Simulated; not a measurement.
# CsO3: a trial structure relaxed, part 2 of 4

Aim: relax CsO3 from this start, Ni3Sn (D0_19) type (P6_3/mmc, No. 194), and see where it ends.

DFT PBE, scalar-relativistic, plane waves, PAW. Earlier steps stand in the parts before.

### Step 3. The relaxation (candidate A)

input.yaml

```yaml
crystal:
  lattice:
    - [6.3504697463, 0.0, 0.0]
    - [-3.1752348732, 5.4996681263, 0.0]
    - [0.0, 0.0, 5.0972318001]
  atoms:
    - { symbol: Cs, position: [0.3333333333, 0.6666666667, 0.25] }
    - { symbol: Cs, position: [0.6666666667, 0.3333333333, 0.75] }
    - { symbol: O, position: [0.833, 0.666, 0.25], spin: 1.81 }
    - { symbol: O, position: [0.167, 0.833, 0.75], spin: 1.81 }
    - { symbol: O, position: [0.334, 0.167, 0.25], spin: 1.81 }
    - { symbol: O, position: [0.167, 0.334, 0.75], spin: 1.81 }
    - { symbol: O, position: [0.833, 0.167, 0.25], spin: 1.81 }
    - { symbol: O, position: [0.666, 0.833, 0.75], spin: 1.81 }
basis:
  ecutwfc: 420
kpoints:
  mp_grid: { grid: [6, 6, 8] }
hamiltonian:
  xc: pbe
scf:
  occupations: { method: gaussian, width: 0.1 }
output:
  forces: true
  stress: true
  eigenvalues: true
  populations: true
magnetization:
  spin_polarized: true
relax:
  adjacent_minimum: "off"
  f_tol: 0.01
  max_steps: 80
  cell: { stress_tol: 0.05 }
```

Launch:

```
dft run input.yaml --threads 1 --pin off --max-ram 2560MiB --backend cpu --events-out ev --progress --plain --runs-dir out
```

Log:

```text
Warning: RAYON_NUM_THREADS=1 ignored (pool sized by the plan → 1); use --threads N
Engine: dft, x86_64-unknown-linux-gnu
Pseudopotentials: kind: paw
Pseudopotential: Cs, paw, valence charge 9, recommended cutoff 420 eV (normal), Cs.paw
Pseudopotential: O, paw, valence charge 6, recommended cutoff 420 eV (normal), O.paw
Functional definition: PBE
  parameter kappa = 0.804
  parameter beta = 0.06672455060314922
  exchange = pbe_x(kappa = kappa, mu = beta*pi^2/3)
  correlation = pbe_c(beta = beta)
Crystal: 8 atoms, lattice volume = 178.023 Å³
Basis set: ecut = 420 eV, 3485 PW (Γ), exchange–correlation on 90×90×72 points (8 copies of the dense FFT grid, shifted against one another)
Bands: 41, of which v1, the nominal top of the filled ones, is band 27 counted from 1 (26 counted from 0)
Symmetry: 24 space group operations
Space group: P63/mmc (ITA 194), of the structure as read, at distance tolerance 5.6e-5 Å
Magnetic group: BNS 194.263 (UNI 1493), of the structure as read, at distance tolerance 5.6e-5 Å
k-points: 35 of 288
Non-local potential: Cs, projectors of the file, l = 0: 3, l = 1: 2, l = 2: 2, l = 3: 2
Non-local potential: O, projectors of the file, l = 0: 2, l = 1: 2, l = 2: 1
PAW form: soft (Blöchl's): semilocal exchange-correlation on the pseudo side does not see the compensation charge
PAW one-centre angular grid: Cs, 194 points (default); XC on 64 Gauss nodes
PAW one-centre angular grid: O, 110 points (default); XC on 64 Gauss nodes
Initial density: superposition of atomic densities (chi_scale 0.1, normalization cell, long waves kept (reshape's long-wave potential 0.02 eV rms))
Starting moments: Σ|m| = 10.86 μB on 6 of 8 sites
Initial wavefunctions: pseudopotential atomic-orbital guess
Functional: x = pbe(κ = 0.804, μ = 0.2195149727645171), c = pbe(β = 0.06672455060314922)
SCF iter   1: F=—  HF=-14728.657511 eV  |F-HF|=—  |Δ(HF+E_count)|=         —  Δρ=3.69e-2 (↑3.60e-2 ↓3.69e-2)  dr2=1.31e1  dr2_m=1.37e-1  M=10.000 μB ∫|m|=10.178 μB  β_m=0.30  ethr=3.10e-3  ⟨swp⟩=10.3  Hψ=14657  notcnv=0
preconditioner: auto → Kerker (q_TF=auto, 2.236 Å⁻¹)  [metal: Δε(μ)=0.008 eV  Ē_g=11.388 eV  σ=0.100 eV  W_gap=0.05  n_scr=26 (ndim 8)  ℏωp=19.7 eV  f_vac=0.005  D(μ)=8.13/eV (n_scr^D=70)]
spin=Collinear: Kerker preconditioning applied to the charge; magnetization (m = ρ↑ − ρ↓) channel mixes plain (no charge-response kernel on spin).
SCF iter   2: F=—  HF=-14726.293962 eV  |F-HF|=—  |Δ(HF+E_count)|=    2.36e0  Δρ=2.38e-2 (↑1.86e-2 ↓2.38e-2)  dr2=6.00e0  dr2_m=1.12e-1  M=10.000 μB ∫|m|=10.133 μB  β_m=0.30  ethr=3.10e-3  ⟨swp⟩=2.9  Hψ=5342  notcnv=0  defer=262
SCF iter   3: F=—  HF=-14724.588379 eV  |F-HF|=—  |Δ(HF+E_count)|=    1.71e0  Δρ=1.40e-2 (↑1.40e-2 ↓1.19e-2)  dr2=1.62e0  dr2_m=1.11e-1  M=10.000 μB ∫|m|=10.097 μB  β_m=0.30  ethr=3.10e-3  ⟨swp⟩=3.7  Hψ=5898  notcnv=0  defer=263
SCF iter   4: F=—  HF=-14723.831271 eV  |F-HF|=—  |Δ(HF+E_count)|=   7.57e-1  Δρ=9.96e-3 (↑9.96e-3 ↓4.47e-3)  dr2=2.61e-1  dr2_m=3.53e-2  M=10.000 μB ∫|m|=10.085 μB  β_m=0.30  ethr=3.00e-3  ⟨swp⟩=3.7  Hψ=5747  notcnv=0  defer=257
SCF iter   5: F=—  HF=-14723.814551 eV  |F-HF|=—  |Δ(HF+E_count)|=   1.67e-2  Δρ=6.53e-3 (↑6.53e-3 ↓4.42e-3)  dr2=1.39e-1  dr2_m=2.41e-2  M=10.000 μB ∫|m|=10.089 μB  β_m=0.30  ethr=4.83e-4  ⟨swp⟩=2.0  Hψ=3945  notcnv=0  defer=239
SCF iter   6: F=—  HF=-14723.822204 eV  |F-HF|=—  |Δ(HF+E_count)|=   7.65e-3  Δρ=4.64e-3 (↑2.95e-3 ↓4.64e-3)  dr2=3.65e-2  dr2_m=1.92e-2  M=10.000 μB ∫|m|=10.090 μB  β_m=0.30  ethr=2.58e-4  ⟨swp⟩=2.5  Hψ=3664  notcnv=0  defer=239
SCF iter   7: F=—  HF=-14723.834250 eV  |F-HF|=—  |Δ(HF+E_count)|=   1.20e-2  Δρ=5.03e-3 (↑2.41e-3 ↓5.03e-3)  dr2=1.53e-2  dr2_m=1.73e-2  M=10.000 μB ∫|m|=10.090 μB  β_m=1.00  ethr=6.77e-5  ⟨swp⟩=2.8  Hψ=4759  notcnv=0  defer=239
SCF iter   8: F=—  HF=-14723.848236 eV  |F-HF|=—  |Δ(HF+E_count)|=   1.40e-2  Δρ=3.34e-3 (↑8.43e-4 ↓3.34e-3)  dr2=6.74e-3  dr2_m=6.14e-3  M=10.000 μB ∫|m|=10.094 μB  β_m=1.00  ethr=2.83e-5  ⟨swp⟩=2.0  Hψ=4377  notcnv=0  defer=239
SCF iter   9: F=—  HF=-14723.855337 eV  |F-HF|=—  |Δ(HF+E_count)|=   7.10e-3  Δρ=2.65e-3 (↑6.02e-4 ↓2.65e-3)  dr2=5.60e-3  dr2_m=2.99e-3  M=10.000 μB ∫|m|=10.093 μB  β_m=1.00  ethr=1.25e-5  ⟨swp⟩=2.0  Hψ=4552  notcnv=0  defer=239
SCF iter  10: F=—  HF=-14723.859832 eV  |F-HF|=—  |Δ(HF+E_count)|=   4.50e-3  Δρ=1.97e-3 (↑3.69e-4 ↓1.97e-3)  dr2=3.57e-3  dr2_m=1.38e-3  M=10.000 μB ∫|m|=10.092 μB  β_m=1.00  ethr=1.04e-5  ⟨swp⟩=2.0  Hψ=4429  notcnv=0  defer=239
SCF iter  11: F=—  HF=-14723.863543 eV  |F-HF|=—  |Δ(HF+E_count)|=   3.71e-3  Δρ=6.24e-4 (↑6.24e-4 ↓3.68e-4)  dr2=2.46e-4  dr2_m=3.25e-4  M=10.000 μB ∫|m|=10.091 μB  β_m=1.00  ethr=6.61e-6  ⟨swp⟩=1.6  Hψ=3816  notcnv=0  defer=242
SCF iter  12: F=—  HF=-14723.866343 eV  |F-HF|=—  |Δ(HF+E_count)|=   2.80e-3  Δρ=1.23e-3 (↑1.79e-4 ↓1.23e-3)  dr2=1.25e-3  dr2_m=6.31e-4  M=10.000 μB ∫|m|=10.091 μB  β_m=0.30  ethr=4.56e-7  ⟨swp⟩=2.1  Hψ=4417  notcnv=0  defer=246
Mixer restart at iter 12: flushing history
spin-set hold released at iteration 12 (site moments contracting): the magnetisation degrees of freedom join the quasi-Newton model from the next iteration; the mixer history was flushed
SCF iter  13: F=—  HF=-14723.868570 eV  |F-HF|=—  |Δ(HF+E_count)|=   2.23e-3  Δρ=1.39e-3 (↑1.68e-4 ↓1.39e-3)  dr2=1.43e-3  dr2_m=8.35e-4  M=10.000 μB ∫|m|=10.091 μB  β_m=0.65  ethr=4.56e-7  ⟨swp⟩=2.4  Hψ=3837  notcnv=0  defer=246
SCF iter  14: F=—  HF=-14723.871467 eV  |F-HF|=—  |Δ(HF+E_count)|=   2.90e-3  Δρ=1.52e-3 (↑1.59e-4 ↓1.52e-3)  dr2=1.53e-3  dr2_m=1.03e-3  M=10.000 μB ∫|m|=10.090 μB  β_m=0.25  ethr=4.56e-7  ⟨swp⟩=2.0  Hψ=4420  notcnv=0  defer=246
SCF iter  15: F=—  HF=-14723.871386 eV  |F-HF|=—  |Δ(HF+E_count)|=   8.06e-5  Δρ=6.48e-4 (↑1.29e-4 ↓6.48e-4)  dr2=4.71e-4  dr2_m=1.78e-4  M=10.000 μB ∫|m|=10.089 μB  β_m=0.55  ethr=4.56e-7  ⟨swp⟩=2.0  Hψ=4465  notcnv=0  defer=246
SCF iter  16: F=—  HF=-14723.873656 eV  |F-HF|=—  |Δ(HF+E_count)|=   2.27e-3  Δρ=2.81e-4 (↑1.08e-4 ↓2.81e-4)  dr2=1.71e-4  dr2_m=3.59e-5  M=10.000 μB ∫|m|=10.087 μB  β_m=0.93  ethr=4.56e-7  ⟨swp⟩=2.0  Hψ=4561  notcnv=0  defer=246
SCF iter  17: F=—  HF=-14723.874003 eV  |F-HF|=—  |Δ(HF+E_count)|=   3.47e-4  Δρ=1.61e-4 (↑4.56e-5 ↓1.61e-4)  dr2=5.55e-5  dr2_m=1.12e-5  M=10.000 μB ∫|m|=10.086 μB  β_m=0.96  ethr=3.16e-7  ⟨swp⟩=2.0  Hψ=4788  notcnv=0  defer=252
SCF iter  18: F=—  HF=-14723.874009 eV  |F-HF|=—  |Δ(HF+E_count)|=   5.94e-6  Δρ=2.69e-5 (↑1.75e-5 ↓2.69e-5)  dr2=5.40e-6  dr2_m=2.49e-7  M=10.000 μB ∫|m|=10.086 μB  β_m=0.98  ethr=1.03e-7  ⟨swp⟩=2.0  Hψ=4439  notcnv=0  defer=252
SCF iter  19: F=—  HF=-14723.874010 eV  |F-HF|=—  |Δ(HF+E_count)|=   1.43e-6  Δρ=1.39e-5 (↑1.39e-5 ↓1.36e-5)  dr2=1.28e-6  dr2_m=5.16e-8  M=10.000 μB ∫|m|=10.086 μB  β_m=0.99  ethr=9.99e-9  ⟨swp⟩=2.3  Hψ=4454  notcnv=0  defer=252
SCF iter  20: F=—  HF=-14723.874010 eV  |F-HF|=—  |Δ(HF+E_count)|=   1.01e-7  Δρ=6.37e-6 (↑6.22e-6 ↓6.37e-6)  dr2=3.75e-7  dr2_m=1.20e-8  M=10.000 μB ∫|m|=10.086 μB  β_m=0.99  ethr=2.38e-9  ⟨swp⟩=2.0  Hψ=4374  notcnv=0  defer=252
iter 21 did not close the SCF: its close was put off until two iterations running show no level that it waits for move by more than its bar (scf_convergence_deferred on its scf_iter line)
SCF iter  21: F=-14723.874010 eV  HF=-14723.874010 eV  |F-HF|=1.96e-8  |Δ(HF+E_count)|=   4.05e-8  Δρ=2.88e-6 (↑1.26e-6 ↓2.88e-6)  dr2=5.29e-8  dr2_m=3.06e-9  M=10.000 μB ∫|m|=10.086 μB  β_m=1.00  ethr=1.85e-10  ⟨swp⟩=11.2  Hψ=15191  notcnv=0
iter 22 did not close the SCF: its close was put off until two iterations running show no level that it waits for move by more than its bar (scf_convergence_deferred on its scf_iter line)
SCF iter  22: F=-14723.874010 eV  HF=-14723.874010 eV  |F-HF|=6.73e-10  |Δ(HF+E_count)|=   1.15e-8  Δρ=2.15e-6 (↑4.87e-7 ↓2.15e-6)  dr2=8.36e-9  dr2_m=1.79e-9  M=10.000 μB ∫|m|=10.086 μB  β_m=1.00  ethr=9.80e-11  ⟨swp⟩=1.8  Hψ=7712  notcnv=0
SCF iter  23: F=-14723.874010 eV  HF=-14723.874010 eV  |F-HF|=2.58e-10  |Δ(HF+E_count)|=   5.17e-9  Δρ=8.74e-7 (↑2.37e-7 ↓8.74e-7)  dr2=1.88e-9  dr2_m=2.74e-10  M=10.000 μB ∫|m|=10.086 μB  ethr=1.55e-11  ⟨swp⟩=1.1  Hψ=7609  notcnv=0
SCF 1 converged in 23 iterations: F = -14723.874010 eV  dr2 = 1.88e-9
relax step   1: F+E_penalty+E_count = -14723.87401038 eV  Δ(F+E_penalty+E_count) = +0.000e0 eV  max|allowed force component| = 1.757e-1 eV/Å  Δτ_max = 0.0000 Å  P = -1.485 GPa  Ω = 178.023 Å³  (23 SCF iters, dr2 threshold 1.00e-7 eV, accepted)
[... from here on, the SCF cycles and remarks between the steps are left out ...]
relax step   2: F+E_penalty+E_count = -14724.27371914 eV  Δ(F+E_penalty+E_count) = -3.997e-1 eV  max|allowed force component| = 5.290e-1 eV/Å  Δτ_max = 0.1089 Å  P = -1.014 GPa  Ω = 164.690 Å³  energy of the carried Pulay correction = +3.598e-2 eV  (10 SCF iters, dr2 threshold 8.00e-7 eV, accepted)
relax step   3: F+E_penalty+E_count = -14725.24950643 eV  Δ(F+E_penalty+E_count) = -9.758e-1 eV  max|allowed force component| = 9.210e-1 eV/Å  Δτ_max = 0.1953 Å  P = -1.493 GPa  Ω = 156.868 Å³  energy of the carried Pulay correction = +5.842e-2 eV  (10 SCF iters, dr2 threshold 8.00e-7 eV, accepted)
relax step   4: F+E_penalty+E_count = -14726.38615381 eV  Δ(F+E_penalty+E_count) = -1.137e0 eV  max|allowed force component| = 7.318e-1 eV/Å  Δτ_max = 0.1950 Å  P = -0.342 GPa  Ω = 151.712 Å³  energy of the carried Pulay correction = +7.380e-2 eV  (8 SCF iters, dr2 threshold 8.00e-7 eV, accepted)
relax step   5: F+E_penalty+E_count = -14726.18686265 eV  Δ(F+E_penalty+E_count) = +1.993e-1 eV  max|allowed force component| = 1.003e0 eV/Å  Δτ_max = 0.1936 Å  P = +3.355 GPa  Ω = 152.249 Å³  energy of the carried Pulay correction = +7.218e-2 eV  (10 SCF iters, dr2 threshold 8.00e-7 eV, rejected (line search))
relax step   6: F+E_penalty+E_count = -14726.60471143 eV  Δ(F+E_penalty+E_count) = -2.186e-1 eV  max|allowed force component| = 9.929e-2 eV/Å  Δτ_max = 0.0921 Å  P = +0.026 GPa  Ω = 158.709 Å³  energy of the carried Pulay correction = +5.305e-2 eV  (11 SCF iters, accepted)
relax step   7: F+E_penalty+E_count = -14726.60401930 eV  Δ(F+E_penalty+E_count) = +6.921e-4 eV  max|allowed force component| = 3.690e-2 eV/Å  Δτ_max = 0.0158 Å  P = +0.145 GPa  Ω = 160.409 Å³  energy of the carried Pulay correction = +4.813e-2 eV  (5 SCF iters, dr2 threshold 6.16e-7 eV, accepted)
relax step   8: F+E_penalty+E_count = -14726.60323429 eV  Δ(F+E_penalty+E_count) = +7.850e-4 eV  max|allowed force component| = 4.820e-3 eV/Å  Δτ_max = 0.0020 Å  P = +0.026 GPa  Ω = 160.910 Å³  energy of the carried Pulay correction = +4.670e-2 eV  (5 SCF iters, dr2 threshold 9.73e-8 eV, accepted)
relax step   9: F+E_penalty+E_count = -14726.60250169 eV  Δ(F+E_penalty+E_count) = +7.326e-4 eV  max|allowed force component| = 5.792e-3 eV/Å  Δτ_max = 0.0010 Å  P = +0.004 GPa  Ω = 161.267 Å³  energy of the carried Pulay correction = +4.567e-2 eV  (5 SCF iters, dr2 threshold 2.94e-8 eV, accepted)
relax step  10: F+E_penalty+E_count = -14726.60156265 eV  Δ(F+E_penalty+E_count) = +9.390e-4 eV  max|allowed force component| = 2.699e-3 eV/Å  Δτ_max = 0.0007 Å  P = -0.007 GPa  Ω = 161.618 Å³  energy of the carried Pulay correction = +4.467e-2 eV  (7 SCF iters, accepted)
relax step  11: F+E_penalty+E_count = -14726.57469089 eV  Δ(F+E_penalty+E_count) = +2.687e-2 eV  max|allowed force component| = 3.678e-3 eV/Å  Δτ_max = 0.0000 Å  P = -0.318 GPa  Ω = 161.618 Å³  stress off target by 3.54e-1 GPa  SCF on the basis re-selected at this cell (its energy is not comparable with the rows above)  (6 SCF iters)
relax step  12: F+E_penalty+E_count = -14726.58706325 eV  Δ(F+E_penalty+E_count) = -1.237e-2 eV  max|allowed force component| = 3.046e-3 eV/Å  Δτ_max = 0.0053 Å  P = +0.033 GPa  Ω = 158.377 Å³  energy of the carried Pulay correction = +9.118e-3 eV  (5 SCF iters, dr2 threshold 3.13e-7 eV, accepted)
relax step  13: F+E_penalty+E_count = -14726.57858368 eV  Δ(F+E_penalty+E_count) = +8.480e-3 eV  max|allowed force component| = 2.709e-3 eV/Å  Δτ_max = 0.0000 Å  P = -0.026 GPa  Ω = 158.377 Å³  stress off target by 7.19e-2 GPa  SCF on the basis re-selected at this cell (its energy is not comparable with the rows above)  (6 SCF iters)
relax step  14: F+E_penalty+E_count = -14726.57964605 eV  Δ(F+E_penalty+E_count) = -1.062e-3 eV  max|allowed force component| = 7.077e-4 eV/Å  Δτ_max = 0.0005 Å  P = -0.011 GPa  Ω = 158.041 Å³  energy of the carried Pulay correction = +9.670e-4 eV  (5 SCF iters, dr2 threshold 1.29e-8 eV, accepted)
relax step  15: F+E_penalty+E_count = -14726.57874154 eV  Δ(F+E_penalty+E_count) = +9.045e-4 eV  max|allowed force component| = 7.672e-4 eV/Å  Δτ_max = 0.0000 Å  P = -0.015 GPa  Ω = 158.041 Å³  stress off target by 1.95e-2 GPa  SCF on the basis re-selected at this cell (its energy is not comparable with the rows above)  (4 SCF iters)
basis re-selected at this cell: Δ(F+E_penalty+E_count) = +9.045e-4 eV, ΔP = -0.004 GPa vs the last step (what re-selecting the basis moved, of the pressure what is left beyond the Pulay correction that the steps carried, after the strain that the cell walked since its last selection, with what the two solves' SCF thresholds leave and, on support functions, any second-order correction that the steps lacked; it is no measure of the basis error at this ecutwfc). This SCF's stress stands 1.95e-2 GPa from its target on what of the cell is left free (relax.cell.stress_tol is 5.00e-2 GPa) and its largest allowed force component is 7.67e-4 eV/Å (relax.f_tol is 1.00e-2 eV/Å): within both
SCF converged after 4 iterations
Magnetization: 10.0000 μB (32.0000 up, 22.0000 down)
Absolute magnetization: 10.0671 μB (∫|ρ↑−ρ↓|, with the PAW one-centre terms)
Spin contamination: 0.0445 ħ² per cell (⟨S²⟩ above its minimum at these occupations)
Per-site moments (μB) at R_I (Å): [(0.027898321812312523, 1.297948376690258), (0.027898321812312193, 1.297948376690258), (1.4911252538856015, 0.8614517765300393), (1.4911252538856015, 0.8614517765300391), (1.4911252538855995, 0.8614517765300388), (1.491125253885601, 0.8614517765300395), (1.4911252538856008, 0.8614517765300388), (1.4911252538856001, 0.8614517765300391)]
Free energy (F): -14726.578742 eV
Harris-Foulkes:  -14726.578742 eV  (|F-HF|=1.09e-10)
Internal energy: -14726.567481 eV  (E = F + TS)
E sigma→0 (E₀):  -14726.573112 eV
Entropy (-TS):   -0.011260 eV (-1.408 meV/atom)
Fermi energy:    3.460370 eV
--- Per-component energies (eV) ---
  E_band       = -226.312412
  E_kinetic    = 1291.883493
  E_local      = -2999.943802  (includes V_loc(G=0)·N_el)
  E_nonlocal   = 357.882280
  E_hartree    = 1086.239806
  E_xc         = -778.283653
  E_vxc        = -799.794184  (∫ρ·V_xc dr)
  E_paw        = -11075.356655  (= ΣΔE_a)
  E_vpaw       = -248.833443  (= ΣTr[D̂ρ^β])
  E_aug_tail   = 0.013537  (compensation charges beyond the density's cutoff)
  E_ewald      = -2609.002487
  E_smearing   = -0.011260  (= −TS)
  E_closure    = 0.000000  (closes the sum)
  Σ components = -14726.578742   (vs F -14726.578742, Δ=0.00e0)
--- Forces (eV/Å), atoms counted from 1 ---
  atom   1  Cs     0.00000000     0.00000000    -0.00000000
  atom   2  Cs    -0.00000000    -0.00000000     0.00000000
  atom   3  O     -0.00000000     0.00076723    -0.00000000
  atom   4  O     -0.00066444     0.00038361    -0.00000000
  atom   5  O     -0.00066444    -0.00038361     0.00000000
  atom   6  O      0.00000000    -0.00076723     0.00000000
  atom   7  O      0.00066444    -0.00038361     0.00000000
  atom   8  O      0.00066444     0.00038361    -0.00000000
  max |Σ_I F_I| component: 1.25e-18 eV/Å
--- Stress (GPa, compression-positive) ---
       -0.012614       0.000000       0.000000
        0.000000      -0.012614       0.000000
        0.000000       0.000000      -0.019482
  P = ⅓ Tr σ = -0.0149 GPa (-0.149 kbar)
--- Band table (eV; the first three rows and the last of 70) ---
  k-point 0 ↑: bands = ["-16.7185", "-16.4217", "-15.5581", "-14.7620", "-13.8231", "-13.8231", "-13.3033", "-13.3033", "-3.8536", "-3.8536", "-3.6580", "-3.2002", "-3.2002", "-3.0999", "-1.4400", "-1.2443", "-0.9647", "0.2968", "0.2968", "0.3158", "0.3158", "0.3271", "0.3271", "1.8440", "1.8827", "1.8827", "2.0063", "2.5897", "2.5897", "2.6407", "2.7628", "2.7628", "8.5041", "8.8701", "10.4207", "10.4207", "10.7452", "10.7452", "11.7286", "11.8758", "11.8758"]
[... 3 lines left out ...]
--- Relaxed structure (12 steps of the walk, 11 accepted, 3 SCFs on fresh bases) ---
  F+E_penalty+E_count = -14726.57874154 eV   max|allowed force component| = 7.672e-4 eV/Å   (the final SCF, on the basis selected at the relaxed cell)
  cell:  # Å, volume = 158.0408 Å³
    - [6.185313234441179, 2.811678169189252e-11, 0.0]
    - [-3.0926566172449395, 5.356638391376096, 0.0]
    - [0.0, 0.0, 4.769965341090048]
  atoms:
    - { symbol: Cs, position: [0.33333333333333326, 0.6666666666666666, 0.24999999999999997] }
    - { symbol: Cs, position: [0.6666666666666667, 0.33333333333333326, 0.75] }
    - { symbol: O, position: [0.8874555545829306, 0.7749111091658613, 0.24999999999999997] }
    - { symbol: O, position: [0.11254444541706932, 0.8874555545829306, 0.75] }
    - { symbol: O, position: [0.22508889083413863, 0.11254444541706932, 0.24999999999999997] }
    - { symbol: O, position: [0.11254444541706932, 0.2250888908341386, 0.75] }
    - { symbol: O, position: [0.8874555545829308, 0.11254444541706932, 0.24999999999999997] }
    - { symbol: O, position: [0.7749111091658615, 0.8874555545829306, 0.75] }
--- Löwdin populations: 8 sites ---
  site symbol       q [e]    m [muB]
     0     Cs      8.1487     0.0266
     1     Cs      8.1487     0.0266
     2      O      6.2565     1.6612
     3      O      6.2565     1.6612
     4      O      6.2565     1.6612
     5      O      6.2565     1.6612
     6      O      6.2565     1.6612
     7      O      6.2565     1.6612
  spilling = 0.003026 (of n_electrons = 54.000000)
```

Wall time 3.9 min (1 thread of Intel Xeon 6975P-C (Granite Rapids), shared host); peak memory 0.74 GiB.

The steps of the relaxation:

```
step  E - E(step 1) (eV/cell)  largest force component (eV/Å)  pressure (GPa)  volume (Å³)
   1                   0.0000                          0.1757           -1.49       178.02
   2                  -0.3997                          0.5290           -1.01       164.69
   3                  -1.3755                          0.9210           -1.49       156.87
   4                  -2.5121                          0.7318           -0.34       151.71
   5                  -2.3129                          1.0028            3.35       152.25
   6                  -2.7307                          0.0993            0.03       158.71
   7                  -2.7300                          0.0369            0.15       160.41
   8                  -2.7292                          0.0048            0.03       160.91
   9                  -2.7285                          0.0058            0.00       161.27
  10                  -2.7276                          0.0027           -0.01       161.62
  11                  -2.7007                          0.0037           -0.32       161.62
  12                  -2.7131                          0.0030            0.03       158.38
  13                  -2.7046                          0.0027           -0.03       158.38
  14                  -2.7056                          0.0007           -0.01       158.04
  15                  -2.7047                          0.0008           -0.01       158.04
```

Step 1 is the start. Steps 11, 13, 15 each repeat the geometry before them on a plane-wave basis chosen anew, so the energy can jump there without any move. Step 5 was tried and not accepted.

|  | before | after | change |
| --- | --- | --- | --- |
| a (Å) | 6.350 | 6.185 | -2.6 % |
| b (Å) | 6.350 | 6.185 | -2.6 % |
| c (Å) | 5.097 | 4.770 | -6.4 % |
| volume (Å³/atom) | 22.25 | 19.76 | -11.2 % |
| shortest distance (Å) | 3.137 | 2.088 | -33.4 % |
| space group (0.01 Å) | P6_3/mmc | P6_3/mmc | same |

The run keeps the 24 symmetry operations of the start, so it could not have lowered the symmetry.

Per atom:

```
atom  moment in the atom's sphere (μB)  Löwdin electrons
 Cs1                              0.03              8.15
 Cs2                              0.03              8.15
  O3                              1.49              6.26
  O4                              1.49              6.26
  O5                              1.49              6.26
  O6                              1.49              6.26
  O7                              1.49              6.26
  O8                              1.49              6.26
```

The Löwdin counts miss 0.16 of the 54 electrons, which the atomic orbitals do not span, so they are no charges.

(Continued in part 3 of 4.)
